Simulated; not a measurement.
# AlInSb2: the cost of one run

Method: DFT PBE, scalar-relativistic, plane waves, PAW.

3 further runs of the same task are left out: 1 that didn't finish, 2 set aside as unsound or not needed. Runs told in other sessions of the task aren't counted.

## 1. The starting structure

It takes space group R3m (No. 160, trigonal). The conventional cell has a = 4.542 Å, b = 4.542 Å, c = 22.276 Å, α = 90.00°, β = 90.00°, γ = 120.00°. Al (site symmetry 3m) is surrounded by 4 Sb at 2.69 to 2.75 Å. In (site symmetry 3m) has 4 Sb at 2.82 to 2.87 Å in its first shell of neighbours. Sb (site symmetry 3m) is surrounded by 1 Al at 2.69 Å and 3 In at 2.82 Å. Sb (site symmetry 3m) has 3 Al at 2.75 Å and 1 In at 2.87 Å in its first shell of neighbours.

Coordinates:

```
CELL_PARAMETERS angstrom
2.27124 1.31130 7.42548
-2.27124 1.31130 7.42548
0.00000 -2.62260 7.42548
ATOMIC_POSITIONS crystal
Al 0.00032 0.00032 0.00032
In 0.49940 0.49940 0.49940
Sb 0.87961 0.87961 0.87961
Sb 0.37068 0.37068 0.37068
```

It goes back to an entry of the Materials Project, which need not be the stable form.

This cell was relaxed beforehand with the same method: volume 33.17 Å³/atom, gap on the mesh 0.19 eV.

## 2. What is varied

Rigid slide and opening across a plane, one cut a cell; the plane is (0 0 −1) of the conventional cell, and the faces at the cut hold Sb and In.

The axes are (1) slide along a1 + 0 a2 (4.542 Å): 6 values from 0.000 to 0.833, periodic; (2) opening across the cut: 5 values from −0.25 to 2.20 Å.

Nothing else is relaxed (rigid halves). Energies count from the perfect crystal. Points are written as (first, second).

## 3. Point (0.167, −0.25 Å)

input.yaml reads:

```yaml
crystal:
  lattice:
    - [-4.542475537, 0.0, 0.0]
    - [-2.2712377685, -3.9338992111, 0.0]
    - [-0.7570792562, 0.0, 22.0264269381]
  atoms:
    - { symbol: Al, position: [0.6275696202, 0.6666666667, 0.2345822789] }
    - { symbol: Al, position: [0.848530731, 1.0, 0.9088156139] }
    - { symbol: Al, position: [0.2380501756, 0.3333333333, 0.5716989464] }
    - { symbol: In, position: [0.5434455547, 0.6666666667, 0.7393266721] }
    - { symbol: In, position: [0.9329649992, 1.0, 0.4022100046] }
    - { symbol: In, position: [0.3224844438, 0.3333333333, 0.0650933371] }
    - { symbol: Sb, position: [0.6479158767, 0.6666666667, 0.1125047398] }
    - { symbol: Sb, position: [0.8688769875, 0.0, 0.7867380748] }
    - { symbol: Sb, position: [0.2583964321, 0.3333333333, 0.4496214073] }
    - { symbol: Sb, position: [0.56514195, 0.6666666667, 0.6091483] }
    - { symbol: Sb, position: [0.9546613946, 0.0, 0.2720316325] }
    - { symbol: Sb, position: [0.1756225054, 0.3333333333, 0.9462649675] }
basis:
  ecutwfc: 420
kpoints:
  mp_grid: { grid: [8, 8, 2] }
hamiltonian:
  xc: pbe
  pseudopotentials: { kind: paw, paw: { folder: soft_1 } }
scf:
  occupations: { method: gaussian, width: 0.03 }
output:
  forces: true
  stress: true
  eigenvalues: true
```

On the command line:

```bash
$ dft run input.yaml --threads 2 --pin off --max-ram 4096MiB --backend cpu --events-out ev --progress --plain --runs-dir out
```

What time and memory should one allow on 2 threads of Intel Xeon Platinum 8488C (Sapphire Rapids), shared host?

About 56 s, with a peak of 1.7 GiB.
